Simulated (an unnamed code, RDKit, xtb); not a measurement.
# Isomers of C4H6ClFO2, a sample narrowed down, part 2 of 2

A sample of isomers of C4H6ClFO2 is drawn. Aim: find which of them has the lowest free energy at 298.15 K, then its properties. The sample is small against all isomers, and the most stable one of this formula need not be in it.

xtb, the unnamed code and PySCF; isolated molecules. Earlier steps stand in the parts before.

## (10) c628b at MP2/def2-TZVPP

input.yaml reads:

```yaml
crystal:
  periodic: [false, false, false]
  atoms:
    - {symbol: C, position_ang: [-0.829408, -0.920102, 1.270010]}
    - {symbol: C, position_ang: [-1.272440, -1.402431, -0.093938]}
    - {symbol: C, position_ang: [-2.290864, -0.532146, -0.831188]}
    - {symbol: C, position_ang: [-1.823607, 0.867923, -1.179705]}
    - {symbol: Cl, position_ang: [0.188397, -1.618207, -1.171382]}
    - {symbol: F, position_ang: [-1.852081, -2.639385, 0.043385]}
    - {symbol: O, position_ang: [-1.201269, 1.604886, -0.455859]}
    - {symbol: O, position_ang: [-2.232723, 1.228370, -2.407804]}
    - {symbol: H, position_ang: [-0.365234, 0.070249, 1.196029]}
    - {symbol: H, position_ang: [-1.711479, -0.853699, 1.926848]}
    - {symbol: H, position_ang: [-0.120701, -1.641984, 1.698559]}
    - {symbol: H, position_ang: [-2.604608, -1.059917, -1.740754]}
    - {symbol: H, position_ang: [-3.177719, -0.433685, -0.180428]}
    - {symbol: H, position_ang: [-1.929996, 2.143021, -2.549064]}
basis:
  gaussian:
    orbitals: def2-TZVPP
correlation:
  method: mp2
  frozen_orbitals: {F: 1, O: 1, H: 0, C: 1, Cl: 5}
```

Command:

```bash
$ dft run input.yaml --threads 4 --pin off --max-ram 7830MiB --events-out events.jsonl --progress --plain --runs-dir runs
```

The log of the run:

```text
Warning: RAYON_NUM_THREADS=4 ignored (pool sized by the plan → 4); use --threads N
Functional definition: HF
  name "HF"
  exchange = exact_x
  correlation = 0
2114 factors; integrals over basis functions are off by at most 1.0e-3 eV
mean field evaluation 1: about -23499.6721 eV, gradient 5.3e1 eV
mean field evaluation 2: about -23500.0763 eV, gradient 5.3e1 eV
mean field evaluation 4: about -23506.0156 eV, gradient 6.1e0 eV
mean field evaluation 8: about -23506.1452 eV, gradient 6.2e-1 eV
mean field evaluation 16: about -23506.1473 eV, gradient 2.9e-6 eV
mean field -23506.14726866 eV, -863.8349790843 hartree, gradient 2.9e-6 eV, S^2 0.000000; 0 other end points of the search recorded, 0 dependent functions left out
12 core orbitals not correlated: weight in the atoms' cores, before any rotation towards them, 1.000 or more for the frozen orbitals, at most 0.000 for the correlated occupied ones
reference -23506.14726866 eV, -863.8349790843 hartree; 24, 24 occupied and 307, 307 virtual orbitals, 2114 factors
second order -42.68510104 eV of doubles, -0.00000000 eV of singles
Total energy: -23548.83236970 eV, -865.4036276147 hartree
```

Run time: 11 s. Hardware: 4 threads of Arm Neoverse V1, shared host; peak memory 1.3 GiB.

## (11) c744a at CCSD(T)/def2-SVP

input.yaml reads:

```yaml
crystal:
  periodic: [false, false, false]
  atoms:
    - {symbol: C, position_ang: [0.212602, 0.742556, -1.639920]}
    - {symbol: C, position_ang: [-0.681133, 1.933233, -1.387990]}
    - {symbol: C, position_ang: [-0.734876, 2.357668, 0.074479]}
    - {symbol: C, position_ang: [0.546553, 2.944956, 0.641367]}
    - {symbol: Cl, position_ang: [1.176131, 4.342982, -0.315278]}
    - {symbol: F, position_ang: [-1.763335, 3.276830, 0.208277]}
    - {symbol: O, position_ang: [0.891651, 0.185226, -0.809971]}
    - {symbol: O, position_ang: [0.172514, 0.353710, -2.925425]}
    - {symbol: H, position_ang: [0.774347, -0.406321, -3.010863]}
    - {symbol: H, position_ang: [-1.699735, 1.687921, -1.728717]}
    - {symbol: H, position_ang: [-0.339707, 2.773453, -2.014006]}
    - {symbol: H, position_ang: [-0.981162, 1.482582, 0.703546]}
    - {symbol: H, position_ang: [0.359730, 3.313442, 1.658579]}
    - {symbol: H, position_ang: [1.326984, 2.174485, 0.661003]}
basis:
  gaussian:
    orbitals: def2-SVP
correlation:
  method: ccsd_t
  frozen_orbitals: {F: 1, O: 1, H: 0, C: 1, Cl: 5}
```

Command:

```bash
$ dft run input.yaml --threads 4 --pin off --max-ram 7830MiB --events-out events.jsonl --progress --plain --runs-dir runs
```

The log of the run, shortened:

```text
Warning: RAYON_NUM_THREADS=4 ignored (pool sized by the plan → 4); use --threads N
Functional definition: HF
  name "HF"
[...]
1442 factors; integrals over basis functions are off by at most 1.3e-3 eV
[...]
mean field -23488.72329350 eV, -863.1946598077 hartree, gradient 7.8e-7 eV, S^2 0.000000; 0 other end points of the search recorded, 0 dependent functions left out
12 core orbitals not correlated: weight in the atoms' cores, before any rotation towards them, 1.000 or more for the frozen orbitals, at most 0.000 for the correlated occupied ones
reference -23488.72329350 eV, -863.1946598077 hartree; 24, 24 occupied and 110, 110 virtual orbitals, 1442 factors
second order -33.28853676 eV of doubles, -0.00000000 eV of singles
cycle   1  -33.77577875 eV  change   -4.9e-1 eV  update   1.3e-1
[...]
cycle   9  -34.78316283 eV  change   -2.0e-5 eV  update   2.8e-5
perturbative correction -0.99053925 eV, -0.0364016459 hartree
Total energy: -23524.49699558 eV, -864.5093191109 hartree
```

Run time: 47 s. Hardware: 4 threads of Arm Neoverse V1, shared host; peak memory 1.4 GiB.

## (12) The ranking

Energies in kcal/mol from c628b; G adds the thermal terms to the CCSD(T)/def2-SVP + MP2/def2-TZVPP - MP2/def2-SVP energy. The columns left of the relaxed level are at the tight-binding geometries.

| label | SMILES | spin | GFN2-xTB | HF/STO-3G | r2SCAN-D4/def2-SVP | B3LYP/def2-SVP | HF/def2-SVP | MP2/def2-SVP | CCSD(T)/def2-SVP + MP2/def2-TZVPP - MP2/def2-SVP | G | share at equilibrium | T1 |
| --- | --- | --- | --- | --- | --- | --- | --- | --- | --- | --- | --- | --- |
| c628b | C[C@](F)(Cl)CC(=O)O | singlet | 0.0 | 0.0 | 0.0 | 0.0 | 0.0 | 0.0 | 0.0 | 0.0 | 99.3 % | 0.013 |
| c744a | O=C(O)C[C@H](F)CCl | singlet | 4.6 | 4.8 | 5.1 | 3.5 | 0.8 | 5.4 | 2.9 | 2.9 | 0.7 % | 0.013 |
| c523c | C[C@](F)(Cl)COC=O | singlet | 10.5 | 6.1 | 15.1 | 14.2 | 14.3 | 16.5 | 14.8 | 14.4 | < 0.1 % | 0.013 |

Lowest found: c628b, `C[C@](F)(Cl)CC(=O)O`, a singlet. Bond lengths: C1–C2 1.513 Å, C2–C3 1.529 Å, C3–C4 1.517 Å, C2–Cl5 1.828 Å, C2–F6 1.373 Å, C4–O7 1.206 Å, C4–O8 1.344 Å, C1–H9 1.096 Å, C1–H10 1.102 Å, C1–H11 1.099 Å, C3–H12 1.097 Å, C3–H13 1.104 Å, O8–H14 0.974 Å. Some angles: C1–C2–C3 116.6°, C1–C2–Cl5 109.6°, C1–C2–F6 108.7°, C3–C2–Cl5 108.4°, C3–C2–F6 106.2°, Cl5–C2–F6 106.9°, C2–C3–C4 115.5°, C3–C4–O7 125.8°, C3–C4–O8 111.3°, O7–C4–O8 122.8°.

```xyz
14

C    -0.8294   -0.9201    1.2700
C    -1.2724   -1.4024   -0.0939
C    -2.2909   -0.5321   -0.8312
C    -1.8236    0.8679   -1.1797
Cl    0.1884   -1.6182   -1.1714
F    -1.8521   -2.6394    0.0434
O    -1.2013    1.6049   -0.4559
O    -2.2327    1.2284   -2.4078
H    -0.3652    0.0702    1.1960
H    -1.7115   -0.8537    1.9268
H    -0.1207   -1.6420    1.6986
H    -2.6046   -1.0599   -1.7408
H    -3.1777   -0.4337   -0.1804
H    -1.9300    2.1430   -2.5491
```

## (13) Summary of results

What follows sums up all 2 parts.

| quantity | value |
| --- | --- |
| lowest structure found | C[C@](F)(Cl)CC(=O)O, singlet |
| next finalist | O=C(O)C[C@H](F)CCl, singlet, 2.9 kcal/mol higher in G |
| share at equilibrium, among the finalists | 99.3 % |
| funnel | 31 starts, 30 minima at GFN2-xTB, 18 screening runs, 3 relaxed, 3 ranked |

The lowest structure found is `C[C@](F)(Cl)CC(=O)O`. The margin, 2.9 kcal/mol, is modest. GFN2-xTB, r2SCAN-D4/def2-SVP, B3LYP/def2-SVP, HF/def2-SVP and MP2/def2-SVP already put its bonding pattern lowest among the structures in one piece; HF/STO-3G favours the singlet F[C@H]1OC[C@H](Cl)CO1 (c790a, not a finalist). 9 minima inside the window were never screened. The search is not exhaustive (a finite list of starts, one conformer a finalist), so a lower isomer can't be ruled out. Only 10 drawn patterns were tried, so whole families of isomers are missing, and the result ranks this sample alone.
